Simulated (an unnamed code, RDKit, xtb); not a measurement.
**Isomers of C4H8OSi, a sample narrowed down**

Which of a sample of isomers of C4H8OSi is the most stable in the gas at 298.15 K, and what are its properties? The sample is small against all isomers, and the most stable one of this formula need not be in it.

Plan: many cheap relaxations first (GFN2-xTB), then density-functional screening, relaxation at B3LYP-D3(BJ)/def2-SVP, vibrations (at GFN2-xTB) and a final energy. The numbers are computed, not measured.

1 further run of the same task is left out (set aside as unsound or not needed).

## (1) Possible bonding patterns

Isomers were taken from a list of plausible structures; this is a sample, not all of them. That gives 14 candidates.

```
label                 SMILES     spin
 c026           C#C[SiH2]OCC  singlet
 c077         C#C[Si@H](C)OC  singlet
 c411        CC[Si@@H]1C=CO1  singlet
 c480    C=C1C[C@@H]1O[SiH3]  singlet
 c601        C[SiH2]/C=C\C=O  singlet
 c636  CC(=O)[C@@H]1C[SiH2]1  singlet
 c643         [SiH3]OC=C1CC1  singlet
 c665         C#C[Si@H](O)CC  singlet
 c695   C[C@@H]1C[Si@@H]1C=O  singlet
 c710          C=CO[SiH2]C=C  singlet
 c815    [SiH3]O[C@@H]1C=CC1  singlet
 c840        C[Si@@H]1C=CCO1  singlet
 c943    CO[C@@H]1C=C[SiH2]1  singlet
 c982         C[SiH2]C1=COC1  singlet
```

Candidates are built by distance geometry, with a force field where one applies, in up to four conformers (letters a to d).

Q: Predict the outcome of this search (final energies at CCSD(T)/def2-SVP + MP2/def2-TZVPP - MP2/def2-SVP).

| quantity | value |
| --- | --- |
| lowest structure found | C[Si@@H]1C=CCO1, singlet |
| next finalist | C#C[Si@H](O)CC, singlet, 11.5 kcal/mol higher in G |
| share at equilibrium, among the finalists | 100.0 % |

`C[Si@@H]1C=CCO1` comes out lowest. Among the finalists first place is clear (11.5 kcal/mol); structures outside the list aren't covered. GFN2-xTB, HF/STO-3G, r2SCAN-D4/def2-SVP, B3LYP-D3(BJ)/def2-SVP, HF/def2-SVP and MP2/def2-SVP already put its bonding pattern lowest among the structures in one piece. One minimum inside the window was never screened. Lowest found is not proven lowest: the search is finite, and each finalist counts with one conformer. Only 14 drawn patterns were tried, so whole families of isomers are missing, and the result ranks this sample alone. The lowest isomer need not be the one that is made and kept in a bottle, which depends on barriers.

One program was a development build of the unnamed code.
